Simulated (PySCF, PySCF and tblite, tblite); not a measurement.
# C₇H₁₃ClO: a path driven as ring inversion, and NMR exchange, part 2 of 3

PySCF and tblite. Atoms count from 0. The steps go on from the part before.

## Step 9: Saddle search, leg 2

Job settings and geometry (Å):

```
{"job": {"xc": "GFN2-xTB", "basis": "xTB", "kind": "saddle"}, "charge": 0, "multiplicity": 1}
C      3.049988    -0.069974    -0.155379
O      1.989060     0.731719     0.297827
C      0.708881     0.316373    -0.138076
C     -0.278739     1.449022     0.114590
C     -1.570130     1.126227    -0.619725
C     -2.186350    -0.217402    -0.192855
C     -1.273128    -1.203927     0.561283
Cl    -1.528355    -2.845390    -0.147450
C      0.237287    -0.928198     0.625408
H      3.015171    -1.079100     0.268878
H      3.049945    -0.145366    -1.250040
H      3.964545     0.420604     0.170762
H      0.745096     0.106132    -1.220139
H      0.142873     2.384540    -0.252560
H     -0.449979     1.549825     1.186516
H     -1.352669     1.104581    -1.689371
H     -2.300225     1.918928    -0.452770
H     -2.573130    -0.714089    -1.083618
H     -3.043335    -0.021747     0.454036
H     -1.645438    -1.309212     1.582665
H      0.781022    -1.804380     0.270171
H      0.517610    -0.769166     1.669846
```

Output:

```text
step      E/eV     max force
  0    -822.81654   0.0340
  1    -822.81821   0.0684
  2    -822.81753   0.0171
  3    -822.81833   0.0313
  4    -822.81897   0.0596
  5    -822.82001   0.0242
  6    -822.82149   0.0258
  7    -822.82302   0.0479
  8    -822.82492   0.0546
  9    -822.82699   0.0671
 10    -822.82916   0.0681
 11    -822.83190   0.0291
 12    -822.83470   0.0793
 13    -822.83322   0.0112
 14    -822.83496   0.0275
 15    -822.83393   0.0075
 16    -822.83493   0.0086
 17    -822.83592   0.0127
 18    -822.83691   0.0129
 19    -822.83789   0.0129
 20    -822.83923   0.0184
 21    -822.84055   0.0127
 22    -822.84225   0.0329
 23    -822.84126   0.0077
 24    -822.84223   0.0119
 25    -822.84317   0.0139
 26    -822.84408   0.0092
 27    -822.84527   0.0205
 28    -822.84640   0.0235
 29    -822.84746   0.0230
 30    -822.84881   0.0357
 31    -822.85013   0.0215
 32    -822.85157   0.0671
 33    -822.85083   0.0078
 34    -822.85173   0.0218
 35    -822.85262   0.0242
 36    -822.85355   0.0132
 37    -822.85476   0.0394
 38    -822.85407   0.0054
 39    -822.85479   0.0132
 40    -822.85554   0.0153
 41    -822.85633   0.0090
 42    -822.85747   0.0246
 43    -822.85679   0.0049
 44    -822.85745   0.0090
 45    -822.85814   0.0100
 46    -822.85887   0.0067
 47    -822.85993   0.0156
 48    -822.86106   0.0177
 49    -822.86228   0.0177
 50    -822.86358   0.0169
 51    -822.86552   0.0177
 52    -822.86754   0.0314
 53    -822.86972   0.0294
 54    -822.87277   0.0506
 55    -822.87585   0.0537
 56    -822.87908   0.0292
 57    -822.88153   0.0629
 58    -822.88036   0.0081
 59    -822.88181   0.0193
 60    -822.88298   0.0210
 61    -822.88382   0.0112
 62    -822.88416   0.0305
 63    -822.88411   0.0045
 64    -822.88425   0.0114
 65    -822.88427   0.0010
lowest wavenumbers (cm-1): -104.7 51.7 108.2 173.4 227.4 243.1
```

Point group C1; 1 imaginary mode, 105i cm⁻¹, carried by C8, H21, Cl7, H20. It was not shown to link both ends.

## Step 10: Shieldings, start: PBE0/pcSseg-1

Job settings and geometry (Å):

```
{"job": {"kind": "nmr", "xc": "PBE0", "basis": "pcSseg-1", "pop": false}, "charge": 0, "multiplicity": 1}
C      2.580840     0.104437     0.956629
O      1.353554     0.693788     0.614977
C      0.791644     0.249582    -0.604947
C     -0.299348     1.250135    -0.994250
C     -1.446164     1.212748     0.011167
C     -2.035827    -0.192926     0.108881
C     -0.939947    -1.167205     0.508256
Cl    -1.617466    -2.822782     0.639232
C      0.190467    -1.163413    -0.507410
H      2.475157    -0.954177     1.219016
H      3.305832     0.194315     0.137936
H      2.948482     0.649228     1.824506
H      1.577902     0.241543    -1.380114
H     -0.664090     1.002844    -1.992545
H      0.134778     2.250004    -1.020825
H     -2.223430     1.917381    -0.288062
H     -1.063443     1.515345     0.986337
H     -2.451118    -0.491738    -0.856469
H     -2.840453    -0.214740     0.845759
H     -0.553931    -0.919645     1.500201
H     -0.190955    -1.450481    -1.488678
H      0.957108    -1.884860    -0.220445
```

Output:

```text
coarse grid: 18376 points
cycle   1  E = -809.2284734541  dE =  1.090e+00  |g| = 6.066e-01  |ddm| = 4.075e+00
cycle   2  E = -809.1740769458  dE =  5.440e-02  |g| = 8.313e-01  |ddm| = 1.315e+00
cycle   3  E = -809.3053005811  dE = -1.312e-01  |g| = 9.817e-02  |ddm| = 8.442e-01
cycle   4  E = -809.3069203891  dE = -1.620e-03  |g| = 3.667e-02  |ddm| = 1.075e-01
cycle   5  E = -809.3071906618  dE = -2.703e-04  |g| = 7.188e-03  |ddm| = 3.341e-02
cycle   6  E = -809.3072014560  dE = -1.079e-05  |g| = 2.171e-03  |ddm| = 8.631e-03
cycle   7  E = -809.3072024092  dE = -9.531e-07  |g| = 4.130e-04  |ddm| = 2.386e-03
final grid: 171248 points
cycle   8  E = -809.3742668330  dE = -8.735e-05  |g| = 1.261e-02  |ddm| = 4.623e-02
cycle   9  E = -809.3742402671  dE =  2.657e-05  |g| = 1.714e-02  |ddm| = 2.275e-02
cycle  10  E = -809.3743002615  dE = -5.999e-05  |g| = 1.737e-03  |ddm| = 1.386e-02
cycle  11  E = -809.3743008339  dE = -5.724e-07  |g| = 3.603e-04  |ddm| = 2.028e-03
cycle  12  E = -809.3743008604  dE = -2.648e-08  |g| = 9.989e-05  |ddm| = 4.029e-04
cycle  13  E = -809.3743008622  dE = -1.873e-09  |g| = 3.980e-05  |ddm| = 1.451e-04
cycle  14  E = -809.3743008626  dE = -3.479e-10  |g| = 6.851e-06  |ddm| = 3.864e-05
converged SCF energy = -809.3743008626

GIAO shielding tensors (ppm)
atom      isotropic    diamagn.    paramagn.     s11        s22        s33       span
  0 C      128.540     243.325    -114.785     93.060    108.579    183.982     90.922
  1 O      301.445     399.000     -97.555    272.242    297.620    334.472     62.230
  2 C      106.285     245.929    -139.644     84.156     89.388    145.311     61.156
  3 C      151.379     246.709     -95.330    139.879    151.948    162.309     22.430
  4 C      162.129     246.704     -84.575    151.800    161.700    172.887     21.087
  5 C      145.273     247.533    -102.259    132.945    142.579    160.296     27.351
  6 C      126.413     243.084    -116.671     92.755    120.826    165.657     72.902
  7 Cl     772.607    1145.898    -373.290    555.455    691.354   1071.014    515.559
  8 C      146.097     249.039    -102.943    123.252    144.457    170.581     47.329
  9 H       28.038      29.803      -1.765     23.132     26.899     34.083     10.951
 10 H       28.663      28.554       0.110     24.592     25.896     35.503     10.911
 11 H       27.801      28.239      -0.439     23.593     25.046     34.763     11.170
 12 H       28.226      32.430      -4.204     25.423     26.901     32.353      6.930
 13 H       30.509      30.909      -0.400     27.283     27.872     36.372      9.090
 14 H       29.920      30.245      -0.325     25.600     27.772     36.387     10.787
 15 H       30.214      29.004       1.210     24.588     27.987     38.066     13.478
 16 H       29.779      30.677      -0.898     26.347     28.431     34.557      8.210
 17 H       30.331      30.357      -0.026     26.478     29.956     34.559      8.081
 18 H       29.540      29.415       0.124     24.411     29.078     35.131     10.720
 19 H       27.699      30.069      -2.370     22.808     28.652     31.636      8.828
 20 H       30.495      31.815      -1.321     27.258     29.483     34.743      7.484
 21 H       29.092      31.700      -2.608     24.395     29.799     33.083      8.688
```

Run time: 77 s. Hardware: 1 thread of Arm Neoverse N1, shared host; peak memory 1.1 GiB.

This run: HOMO -7.47 eV, LUMO 0.82 eV; dipole 2.34 D.

## Step 11: Shieldings, saddle of leg 1: PBE0/pcSseg-1

Job settings and geometry (Å):

```
{"job": {"kind": "nmr", "xc": "PBE0", "basis": "pcSseg-1", "pop": false}, "charge": 0, "multiplicity": 1}
C      3.029056     0.012858     0.290692
O      1.800878     0.654237     0.515297
C      0.737428     0.228053    -0.324401
C     -0.240502     1.424596    -0.368728
C     -1.747065     1.156788    -0.214305
C     -2.120108    -0.316051    -0.331472
C     -1.255586    -1.077153     0.653760
Cl    -1.863180    -2.753185     0.862190
C      0.173084    -1.136850     0.147974
H      2.983172    -1.062431     0.497908
H      3.364343     0.155131    -0.744685
H      3.743243     0.476232     0.968495
H      1.148383     0.076533    -1.335550
H     -0.064814     1.951863    -1.306689
H      0.084430     2.089809     0.432268
H     -2.294834     1.728733    -0.964038
H     -2.076225     1.508379     0.765415
H     -1.940083    -0.687435    -1.341921
H     -3.178147    -0.448077    -0.100876
H     -1.311595    -0.617640     1.643397
H      0.208260    -1.843893    -0.683749
H      0.819862    -1.520495     0.939018
```

Output:

```text
coarse grid: 18376 points
cycle   1  E = -809.2096149090  dE =  1.067e+00  |g| = 6.081e-01  |ddm| = 4.096e+00
cycle   2  E = -809.1564260495  dE =  5.319e-02  |g| = 8.323e-01  |ddm| = 1.315e+00
cycle   3  E = -809.2864755421  dE = -1.300e-01  |g| = 1.005e-01  |ddm| = 8.257e-01
cycle   4  E = -809.2881915380  dE = -1.716e-03  |g| = 3.691e-02  |ddm| = 1.030e-01
cycle   5  E = -809.2884730332  dE = -2.815e-04  |g| = 7.385e-03  |ddm| = 3.402e-02
cycle   6  E = -809.2884846380  dE = -1.160e-05  |g| = 2.338e-03  |ddm| = 1.009e-02
cycle   7  E = -809.2884857186  dE = -1.081e-06  |g| = 5.028e-04  |ddm| = 2.853e-03
final grid: 171248 points
cycle   8  E = -809.3554848625  dE = -6.614e-05  |g| = 1.241e-02  |ddm| = 4.327e-02
cycle   9  E = -809.3554578930  dE =  2.697e-05  |g| = 1.714e-02  |ddm| = 2.114e-02
cycle  10  E = -809.3555159664  dE = -5.807e-05  |g| = 1.819e-03  |ddm| = 1.336e-02
cycle  11  E = -809.3555166011  dE = -6.347e-07  |g| = 3.193e-04  |ddm| = 1.991e-03
cycle  12  E = -809.3555166223  dE = -2.117e-08  |g| = 7.987e-05  |ddm| = 3.626e-04
cycle  13  E = -809.3555166235  dE = -1.233e-09  |g| = 3.102e-05  |ddm| = 1.185e-04
cycle  14  E = -809.3555166237  dE = -2.140e-10  |g| = 6.009e-06  |ddm| = 3.247e-05
converged SCF energy = -809.3555166237

GIAO shielding tensors (ppm)
atom      isotropic    diamagn.    paramagn.     s11        s22        s33       span
  0 C      128.675     243.198    -114.523     92.668    110.159    183.196     90.527
  1 O      272.155     397.695    -125.540    211.481    272.946    332.037    120.556
  2 C      109.042     244.965    -135.922     85.034     88.283    153.810     68.777
  3 C      158.609     244.548     -85.939    133.287    165.810    176.729     43.442
  4 C      162.758     246.356     -83.598    152.999    164.966    170.307     17.308
  5 C      149.046     248.217     -99.172    139.118    145.435    162.584     23.465
  6 C      123.547     243.454    -119.907     91.612    115.835    163.195     71.583
  7 Cl     755.850    1145.912    -390.063    554.897    651.764   1060.888    505.991
  8 C      141.377     247.532    -106.155    126.916    131.263    165.953     39.038
  9 H       28.223      29.370      -1.147     23.613     26.926     34.130     10.516
 10 H       28.747      28.547       0.199     24.743     26.297     35.200     10.456
 11 H       28.036      27.714       0.321     23.817     25.373     34.917     11.100
 12 H       28.280      33.036      -4.756     26.635     27.125     31.080      4.445
 13 H       29.466      30.185      -0.719     23.665     29.223     35.512     11.848
 14 H       30.017      30.784      -0.767     24.603     30.439     35.009     10.406
 15 H       29.956      28.911       1.045     24.321     28.217     37.331     13.010
 16 H       30.074      29.991       0.083     25.123     28.905     36.194     11.070
 17 H       30.531      30.554      -0.023     27.451     29.306     34.836      7.385
 18 H       29.846      29.622       0.224     24.562     29.485     35.491     10.929
 19 H       28.008      30.097      -2.088     23.256     29.458     31.311      8.054
 20 H       29.870      31.327      -1.457     25.185     31.186     33.238      8.053
 21 H       29.281      31.549      -2.268     23.856     30.251     33.736      9.880
```

Run time: 73 s. Hardware: 1 thread of Arm Neoverse N1, shared host; peak memory 1.1 GiB.

Key values: HOMO -7.36 eV, LUMO 0.68 eV; dipole 2.12 D.

(Part 2 of 3 ends here.)
